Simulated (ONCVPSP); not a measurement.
# O: generating and testing an ONCV potential

Task: generate the file, and judge it by its errors in other configurations, its logarithmic derivatives, its ghosts and its cutoff.

Method: ONCVPSP 4.0.1.1 (patched build), PBE, scalar-relativistic.

## (1) Starting point

The settings as typed:

```
element                 : oxygen (O, Z = 8)
type                    : optimised norm-conserving Vanderbilt (ONCV)
frozen core             : [He]
valence charge          : 6
reference configuration : 2s2 2p3 (charge +1)
partial waves           : 2s: rc 0.75 bohr, ncon 4, nbas 9, qcut 9.2 1/bohr, 3 projectors, debl 1.3 Ha; 2p: rc 1.15 bohr, ncon 5, nbas 8, qcut 12.6 1/bohr, 2 projectors, debl 0.8 Ha
local potential         : polynomial inside 0.70 bohr (lpopt 5, dvloc0 0 Ha)
core correction         : not asked for
```

The outer shells as boxes (Hund's rule for the drawing; the calculation is spin-unpolarised):

```
[He] core
2s [↑↓]
2p [↑ ][↑ ][↑ ]
```

## (2) Generating the potential

Contents of O.dat:

```
# ATOM AND REFERENCE CONFIGURATION
# atsym  z   nc   nv     iexc    psfile
  O 8.00    1    2        4      upf
#
#   n    l    f
    1    0    2.00
    2    0    2.00
    2    1    3.00
#
# PSEUDOPOTENTIAL AND OPTIMIZATION
# lmax
    1
#
#   l,   rc,      ep,       ncon, nbas, qcut
    0    0.75    0.00    4    9    9.20
    1    1.15    0.00    5    8   12.60
#
# LOCAL POTENTIAL
# lloc, lpopt,  rc(5),   dvloc0
    4    5    0.70    0.00
#
# VANDERBILT-KLEINMAN-BYLANDER PROJECTORs
# l, nproj, debl
    0    3    1.30
    1    2    0.80
#
# MODEL CORE CHARGE
# icmod, fcfact, rcfact
    0    0.00    0.00
#
# LOG DERIVATIVE ANALYSIS
# epsh1, epsh2, depsh
   -3.00    5.00    0.02
#
# OUTPUT GRID
# rlmax, drl
    6.00    0.01
#
# TEST CONFIGURATIONS
# ncnf
    4
# nvcnf
#   n    l    f
    2
    2    0    2.00
    2    1    4.00
#
    2
    2    0    2.00
    2    1    2.00
#
    2
    2    0    2.00
    2    1    1.00
#
    2
    2    0    2.00
    2    1    3.50
#
```

Run with:

```
$ oncvpsp.x < O.dat > O.out
```

The output, O.out (without the consistency checks and plot data):

```text
ONCVPSP  (Optimized Norm-Conservinng Vanderbilt PSeudopotential)
scalar-relativistic version 4.0.1.1, modified

#   n    l    f        energy (Ha)
    1    0    2.00    -1.9608191E+01
    2    0    2.00    -1.4576146E+00
    2    1    3.00    -8.9851879E-01

Reference configufation results
  iterations    21
  all-electron total energy (Ha)   -7.43980121D+01

Begin loop to  construct optimized pseudo wave functions
and semi-local pseudopoentials for all angular momenta

WARNING wellstate: negative energy specified for n= 3 l=  0
WARNING scattering state with energy  0.25000000
WARNING will be used for the first projector

   Wellstate for l =  0  n =  3
     eigenvalue =   0.2500
     asymptotic potential =   0.7500
     half-point radius =  2.5246

   Wellstate for l =  0  n =  4
     eigenvalue =   1.5500
     asymptotic potential =   2.0500
     half-point radius =  3.0674

Calculating optimized projector #   1

 for l=   0

    Fraction of norm inside rc  0.251300
    Optimizing pswf for qcut=   9.18 a_B^-1,  ecut=  42.18 Ha
    Residual kinetic energy error=  8.28D-04 Ha

    Energy error per electron        Cutoff
         Ha          eV             Ha
         0.01000     0.27211       28.76
         0.00100     0.02721       41.16
         0.00010     0.00272      145.60
         0.00001     0.00027      392.16

Calculating optimized projector #   2

 for l=   0

    Fraction of norm inside rc  0.051875
    Optimizing pswf for qcut=   9.18 a_B^-1,  ecut=  42.18 Ha
    Residual kinetic energy error=  3.13D-04 Ha

    Energy error per electron        Cutoff
         Ha          eV             Ha
         0.01000     0.27211       21.05
         0.00100     0.02721       34.89
         0.00010     0.00272      124.05
         0.00001     0.00027      509.36

Calculating optimized projector #   3

 for l=   0

    Fraction of norm inside rc  0.038824
    Optimizing pswf for qcut=   9.18 a_B^-1,  ecut=  42.18 Ha
    Residual kinetic energy error=  3.21D-04 Ha

    Energy error per electron        Cutoff
         Ha          eV             Ha
         0.01000     0.27211       21.32
         0.00100     0.02721       35.24
         0.00010     0.00272      126.38
         0.00001     0.00027      651.37

WARNING wellstate: negative energy specified for n= 3 l=  1
WARNING scattering state with energy  0.25000000
WARNING will be used for the first projector

   Wellstate for l =  1  n =  3
     eigenvalue =   0.2500
     asymptotic potential =   0.7500
     half-point radius =  3.1995

Calculating optimized projector #   1

 for l=   1

    Fraction of norm inside rc  0.606753
    Optimizing pswf for qcut=  12.59 a_B^-1,  ecut=  79.31 Ha
    Residual kinetic energy error=  2.06D-06 Ha

    Energy error per electron        Cutoff
         Ha          eV             Ha
         0.01000     0.27211       40.23
         0.00100     0.02721       53.90
         0.00010     0.00272       64.84
         0.00001     0.00027       73.16

Calculating optimized projector #   2

 for l=   1

    Fraction of norm inside rc  0.107766
    Optimizing pswf for qcut=  12.59 a_B^-1,  ecut=  79.31 Ha
    Residual kinetic energy error=  1.53D-06 Ha

    Energy error per electron        Cutoff
         Ha          eV             Ha
         0.01000     0.27211       33.75
         0.00100     0.02721       49.51
         0.00010     0.00272       62.28
         0.00001     0.00027       71.97

Construct Vanderbilt / Kleinmman-Bylander projectors

B matrix Hermiticity error, ll=   0
   1   2    8.6198E-05
   1   3   -1.4375E-04
   2   3    3.1574E-05

  Orthonormal projector coefficients -4.7087E+02  1.8647E+01  5.6843E+00

B matrix Hermiticity error, ll=   1
   1   2    5.9025E-05

  Orthonormal projector coefficients -4.9775E+00 -1.1638E+00

Pseudoatom total energy  -15.174577

Diagnostic tests using Vanderbilt-Kleinman-Bylander pseudopotentials
  1 or more projectors used as specified by nproj input data

   l    rcore       rmatch      e in        delta e   norm test  slope test

   0   0.7525286   0.7753770  -1.4576146  -0.0000170   1.0000517   0.9999883
   0   0.7525286   0.7753770   0.2500000   0.0000412   1.0002354   1.0002354
   0   0.7525286   0.7753770   1.5500000   0.0000583   1.0002813   1.0002813

   1   1.1507464   1.1856856  -0.8985188  -0.0000096   1.0000466   1.0000649
   1   1.1507464   1.1856856   0.2500000  -0.0000057   1.0001260   1.0001260

 Testing for bound ghosts
   n   l    E NL Schr. Eq   E Basis Diag.   E Cutoff

       0                      -14.942271    786.26  WARNING - GHOST(-)
   1   0       -1.457632       -1.358725    786.26

   2   1       -0.898528       -0.889730    227.93

 Testing for highly-localized positive-energy ghosts
       l    <radius>/rc     E Basis Diag.   E Cutoff

       0        0.497105       84.431470    786.26  WARNING - GHOST(+)

Test configuration 0

   n   l     f        eae           eps        diff
   1   0  2.0000  -19.60819054
   2   0  2.0000   -1.45761465   -1.45763160   -1.70D-05
   2   1  3.0000   -0.89851879   -0.89852840   -9.61D-06

    Total energies and differences
      AE_ref= -7.43980121D+01  AE_tst= -7.43980121D+01  dif=  0.00D+00
      PS_ref= -1.51745772D+01  PS_tst= -1.51745772D+01  dif=  3.55D-15
      PSP excitation error= -3.55D-15

Test configuration 1

   n   l     f        eae           eps        diff
   1   0  2.0000  -18.91476935
   2   0  2.0000   -0.88057190   -0.88027412    2.98D-04
   2   1  4.0000   -0.33186936   -0.33203613   -1.67D-04

    Total energies and differences
      AE_ref= -7.43980121D+01  AE_tst= -7.50018258D+01  dif= -6.04D-01
      PS_ref= -1.51745772D+01  PS_tst= -1.57785764D+01  dif= -6.04D-01
      PSP excitation error=  1.86D-04

Test configuration 2

   n   l     f        eae           eps        diff
   1   0  2.0000  -20.49678569
   2   0  2.0000   -2.14418580   -2.14384034    3.45D-04
   2   1  2.0000   -1.58911092   -1.58723679    1.87D-03

    Total energies and differences
      AE_ref= -7.43980121D+01  AE_tst= -7.31637494D+01  dif=  1.23D+00
      PS_ref= -1.51745772D+01  PS_tst= -1.39409636D+01  dif=  1.23D+00
      PSP excitation error=  6.49D-04

Test configuration 3

   n   l     f        eae           eps        diff
   1   0  2.0000  -21.56493167
   2   0  2.0000   -2.92121457   -2.91802108    3.19D-03
   2   1  1.0000   -2.38713604   -2.37824272    8.89D-03

    Total energies and differences
      AE_ref= -7.43980121D+01  AE_tst= -7.11841145D+01  dif=  3.21D+00
      PS_ref= -1.51745772D+01  PS_tst= -1.19659796D+01  dif=  3.21D+00
      PSP excitation error=  5.30D-03

Test configuration 4

   n   l     f        eae           eps        diff
   1   0  2.0000  -19.23557616
   2   0  2.0000   -1.15363347   -1.15351708    1.16D-04
   2   1  3.5000   -0.59818768   -0.59837768   -1.90D-04

    Total energies and differences
      AE_ref= -7.43980121D+01  AE_tst= -7.47708363D+01  dif= -3.73D-01
      PS_ref= -1.51745772D+01  PS_tst= -1.55474796D+01  dif= -3.73D-01
      PSP excitation error=  7.83D-05
```

Run time: 4 s. Hardware: 1 thread of AMD EPYC 7R43, shared host.

The projector energies used in the s channel were -1.458, 0.250, 1.550 Ha; the program set a typed value aside. The projector energies used in the p channel were -0.899, 0.250 Ha; the program set a typed value aside.

All-electron and pseudo partial waves u(r) = r·R(r), from the program's wave files:

| r (bohr) | 2p AE | 2p PS |
| --- | --- | --- |
| 0.057 | 0.0437 | 0.0224 |
| 0.115 | 0.1426 | 0.0876 |
| 0.172 | 0.2605 | 0.1853 |
| 0.230 | 0.3824 | 0.3068 |
| 0.288 | 0.4962 | 0.4369 |
| 0.345 | 0.5951 | 0.5604 |
| 0.402 | 0.6793 | 0.6699 |
| 0.460 | 0.7500 | 0.7609 |
| 0.518 | 0.8061 | 0.8286 |
| 0.575 | 0.8479 | 0.8737 |
| 0.632 | 0.8775 | 0.9008 |
| 0.690 | 0.8964 | 0.9139 |
| 0.747 | 0.9054 | 0.9167 |
| 0.805 | 0.9063 | 0.9123 |
| 0.862 | 0.9003 | 0.9030 |
| 0.920 | 0.8884 | 0.8893 |
| 0.977 | 0.8721 | 0.8723 |
| 1.035 | 0.8518 | 0.8518 |
| 1.092 | 0.8289 | 0.8289 |
| 1.150 | 0.8034 | 0.8034 |
| 1.208 | 0.7762 | 0.7762 |
| 1.265 | 0.7483 | 0.7483 |
| 1.322 | 0.7197 | 0.7197 |
| 1.380 | 0.6903 | 0.6903 |
| 1.438 | 0.6607 | 0.6607 |
| 1.495 | 0.6318 | 0.6318 |

## (3) The configuration tests of the same run

The tests as a table, with energies relative to 2s2 2p3.

| valence configuration | charge | ΔE all-electron (eV) | error AE − PS (meV) |
| --- | --- | --- | --- |
| 2s2 2p4 | 0 | -16.431 | +5.1 |
| 2s2 2p2 | +2 | 33.586 | +18 |
| 2s2 2p1 | +3 | 87.455 | +144 |
| 2s2 2p3.5 | +0.5 | -10.145 | +2.1 |

## (4) Logarithmic derivatives

Taken from the files of the generation run. The phase is arctan(r·R′/R) of the radial function R, unwrapped, with energies in Ha. A pole is an energy at which the radial function vanishes at the test radius. The pseudo phase is shifted by a multiple of π to meet the all-electron one at the reference energy. Levels narrower than the energy grid can be missing from the poles. The last column is the largest difference on the grid between −0.5 and +0.5 Ha.

| channel | radius (bohr) | reference (Ha) | poles AE | poles PS | window around the reference with phases within 0.05 rad (Ha) | largest difference near zero (rad) |
| --- | --- | --- | --- | --- | --- | --- |
| s | 0.76 | -1.46 | none | none | the whole range | 0.000 |
| p | 1.16 | -0.90 | 0.90 | 0.90 | the whole range | 0.000 |

Phases (rad) along the scan:

| E (Ha) | p AE | p PS | s AE | s PS |
| --- | --- | --- | --- | --- |
| -2.98 | 0.718 | 0.718 | -0.120 | -0.120 |
| -2.54 | 0.484 | 0.484 | -0.270 | -0.270 |
| -2.10 | 0.114 | 0.114 | -0.416 | -0.416 |
| -1.66 | -0.372 | -0.372 | -0.552 | -0.552 |
| -1.22 | -0.807 | -0.807 | -0.674 | -0.674 |
| -0.78 | -1.099 | -1.099 | -0.782 | -0.782 |
| -0.34 | -1.286 | -1.286 | -0.876 | -0.876 |
| 0.10 | -1.413 | -1.413 | -0.957 | -0.957 |
| 0.54 | -1.507 | -1.507 | -1.028 | -1.028 |
| 0.98 | -1.583 | -1.583 | -1.089 | -1.089 |
| 1.42 | -1.651 | -1.651 | -1.142 | -1.142 |
| 1.86 | -1.715 | -1.715 | -1.189 | -1.189 |
| 2.30 | -1.782 | -1.782 | -1.230 | -1.230 |
| 2.74 | -1.858 | -1.858 | -1.266 | -1.266 |
| 3.18 | -1.952 | -1.952 | -1.299 | -1.299 |
| 3.62 | -2.077 | -2.077 | -1.328 | -1.328 |
| 4.06 | -2.260 | -2.260 | -1.355 | -1.355 |
| 4.50 | -2.544 | -2.543 | -1.379 | -1.379 |
| 4.94 | -2.966 | -2.964 | -1.401 | -1.401 |

## (5) Convergence and ghost test

Read off the output, the cutoffs (Ha) at which the residual kinetic energy of the hardest occupied pseudo-wave falls to 1 and 0.1 mHa per electron: 54 Ha and 146 Ha.

The program's own ghost test: GHOST(-) flagged for s at -406.6 eV; GHOST(+) flagged for s at 2297.5 eV.

Cutoff (Ha) at which the first wave of each channel reaches a given error (Ha per electron):

| error | s | p |
| --- | --- | --- |
| 1.0e-02 | 28.8 | 40.2 |
| 3.2e-03 | 35.0 | 47.5 |
| 1.0e-03 | 41.2 | 53.9 |
| 3.2e-04 | 68.1 | 59.8 |
| 1.0e-04 | 145.6 | 64.8 |
| 3.2e-05 | 340.2 | 69.3 |
| 1.0e-05 | 392.2 | 73.2 |

## (6) What came out

```
                                                quantity                                            value
  cutoffs for 1 and 0.1 mHa per electron, occupied waves                                 54 Ha and 146 Ha
                                            bound ghosts                                  s at -406.60 eV
                                          GHOST(+) flags                                     s at 2297 eV
                            largest test error (AE − PS)                            +144 meV, for 2s2 2p1
largest phase difference near zero energy, channels read                                        0.000 rad
                 projector energies reset by the program  s: -1.458, 0.250, 1.550 Ha; p: -0.899, 0.250 Ha
```

A bound ghost (s) makes it unfit for use: electrons can fall into a state that the atom doesn't have. The worst unpolarised test, 2s2 2p1, is off by 144 meV on 87.5 eV; by total energies transferability rates as fair for so large an energy. That test lies far up in energy; among those under 40 eV, nearer to bonding, the largest error is 18 meV. The potential is hard: the looser tolerance needs 54 Ha. The tighter tolerance needs 146 Ha, and converged work needs a cutoff nearer that. At the looser tolerance the 2p wave is the slowest; 2s needs 41 Ha. Near zero energy the phases of the channels with partial waves agree within 0.001 rad. The program also flags highly localised states, GHOST(+) (s). All of this concerns the isolated atom, not yet a solid.
